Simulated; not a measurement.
## Molecular dynamics of Tl3Ga4Te8, charge -1

Input:

```yaml
accuracy: low
crystal:
  lattice:
    - [8.59758, 0.0, 0.0]
    - [0.0, 8.59758, 0.0]
    - [0.0, 0.0, 7.0023]
  atoms:
    - { symbol: Tl, position: [0.0, 0.0, 0.25] }
    - { symbol: Tl, position: [0.0, 0.0, 0.75] }
    - { symbol: Ga, position: [0.0, 0.5, 0.25] }
    - { symbol: Ga, position: [0.5, 0.0, 0.25] }
    - { symbol: Te, position: [0.17, 0.67, 0.0] }
    - { symbol: Te, position: [0.33, 0.17, 0.0] }
    - { symbol: Te, position: [0.33, 0.83, 0.5] }
    - { symbol: Te, position: [0.17, 0.33, 0.5] }
    - { symbol: Tl, position: [0.5, 0.5, 0.75] }
    - { symbol: Ga, position: [0.5, 0.0, 0.75] }
    - { symbol: Ga, position: [0.0, 0.5, 0.75] }
    - { symbol: Te, position: [0.67, 0.17, 0.5] }
    - { symbol: Te, position: [0.83, 0.67, 0.5] }
    - { symbol: Te, position: [0.83, 0.33, 0.0] }
    - { symbol: Te, position: [0.67, 0.83, 0.0] }
total_charge: -1
basis:
  ecutwfc: 420.0
kpoints:
  mp_grid: { grid: [1, 1, 1] }
hamiltonian:
  xc: pbe
scf:
  occupations: { method: fermi_dirac, width: 0.05 }
  lower_state_search: "off"
md:
  timestep: 3
  n_steps: 280
  ensemble: nve
  temperature: 1000.0
  initial_velocities: maxwell_boltzmann
  seed: 226872
```

Run as:

```bash
$ dft run input.yaml --threads 1 --pin off --max-ram 3072MiB --backend cpu --events-out ev --progress --plain --runs-dir out
```

It starts from an unrelaxed structure (largest force component 0.30 eV/Å).

Output, in part (step lines):

```
md step     0: t =     0.00 fs  T =  1000.0 K  F+E_penalty+E_count = -105303.45116763 eV  E_kin = 1.809640 eV  conserved = -105301.64152765 eV  (11 SCF iters)
md step     1: t =     3.00 fs  T =   999.3 K  F+E_penalty+E_count = -105303.44983645 eV  E_kin = 1.808315 eV  conserved = -105301.64152116 eV  (8 SCF iters)
md step     2: t =     6.00 fs  T =   993.2 K  F+E_penalty+E_count = -105303.43887904 eV  E_kin = 1.797379 eV  conserved = -105301.64149989 eV  (8 SCF iters)
md step     3: t =     9.00 fs  T =   982.1 K  F+E_penalty+E_count = -105303.41866114 eV  E_kin = 1.777197 eV  conserved = -105301.64146413 eV  (8 SCF iters)
md step     4: t =    12.00 fs  T =   966.1 K  F+E_penalty+E_count = -105303.38979438 eV  E_kin = 1.748381 eV  conserved = -105301.64141369 eV  (7 SCF iters)
md step     5: t =    15.00 fs  T =   945.9 K  F+E_penalty+E_count = -105303.35313106 eV  E_kin = 1.711782 eV  conserved = -105301.64134935 eV  (3 SCF iters)
md step     6: t =    18.00 fs  T =   922.0 K  F+E_penalty+E_count = -105303.30975391 eV  E_kin = 1.668481 eV  conserved = -105301.64127259 eV  (3 SCF iters)
md step     7: t =    21.00 fs  T =   895.1 K  F+E_penalty+E_count = -105303.26095697 eV  E_kin = 1.619772 eV  conserved = -105301.64118484 eV  (3 SCF iters)
[... lines left out ...]
md step   279: t =   837.00 fs  T =   628.0 K  F+E_penalty+E_count = -105302.77756338 eV  E_kin = 1.136480 eV  conserved = -105301.64108328 eV  (3 SCF iters)
md step   280: t =   840.00 fs  T =   618.9 K  F+E_penalty+E_count = -105302.76115025 eV  E_kin = 1.120073 eV  conserved = -105301.64107734 eV  (7 SCF iters)
```

The steps, from the saved trajectory:

```
time (fs)  T (K)  potential energy less start (eV)  conserved less start (meV/atom)
      0.0   1000                             0.000                             0.00
     27.0    836                             0.298                             0.04
     54.0    630                             0.671                             0.06
     81.0    558                             0.799                             0.02
    108.0    405                             1.077                             0.05
    135.0    370                             1.141                             0.06
    162.0    525                             0.861                             0.03
    189.0    600                             0.725                             0.02
    216.0    528                             0.855                             0.04
    243.0    470                             0.960                             0.04
    270.0    394                             1.097                             0.04
    297.0    355                             1.168                             0.07
    324.0    582                             0.758                             0.02
    351.0    701                             0.541                             0.01
    378.0    615                             0.697                             0.05
    405.0    599                             0.727                             0.03
    432.0    543                             0.828                             0.03
    459.0    471                             0.957                             0.04
    486.0    430                             1.033                             0.04
    513.0    403                             1.081                             0.05
    540.0    481                             0.940                             0.04
    567.0    621                             0.686                             0.02
    594.0    633                             0.665                             0.02
    621.0    516                             0.876                             0.04
    648.0    458                             0.981                             0.02
    675.0    380                             1.123                             0.06
    702.0    503                             0.899                             0.02
    729.0    590                             0.742                             0.04
    756.0    649                             0.637                             0.04
    783.0    677                             0.586                             0.04
    810.0    668                             0.601                             0.04
    837.0    628                             0.674                             0.03
```

The run went to its last step. The conserved energy stayed within 0.069 meV per atom of its start (net change 0.03 meV per atom), so the integration is sound. The temperature averaged 0.54 of the 1000 K drawn at the start: a run that starts near a minimum puts about half its kinetic energy into the potential. A run of 0.84 ps of so small a system gives no equilibrium averages. Limits of this set-up: coarse k mesh, low accuracy level, charged cell in a uniform background, uncorrected.

Mean squared displacements from the first frame to the last, about the centre of mass: Tl 0.14 Å², Ga 0.05 Å², Te 0.10 Å².

Last frame:

```xyz
15
Lattice="8.5976 0.0000 0.0000 0.0000 8.5976 0.0000 0.0000 0.0000 7.0023" Properties=species:S:1:pos:R:3
Tl -0.087 -0.071 1.685
Tl 0.176 -0.422 5.088
Ga -0.102 4.180 1.714
Ga 4.142 0.272 1.866
Te 1.185 5.718 0.044
Te 2.640 1.435 -0.244
Te 3.018 6.989 3.362
Te 1.730 3.110 3.497
Tl 4.346 4.701 5.267
Ga 4.274 -0.134 5.218
Ga -0.047 4.126 5.343
Te 5.585 1.587 3.763
Te 7.164 5.639 3.477
Te 7.243 2.639 0.047
Te 5.787 7.502 0.327
```

Time of the run: 15 min on 1 thread of Arm Neoverse V1, with other jobs on the host, peak memory 0.61 GiB.
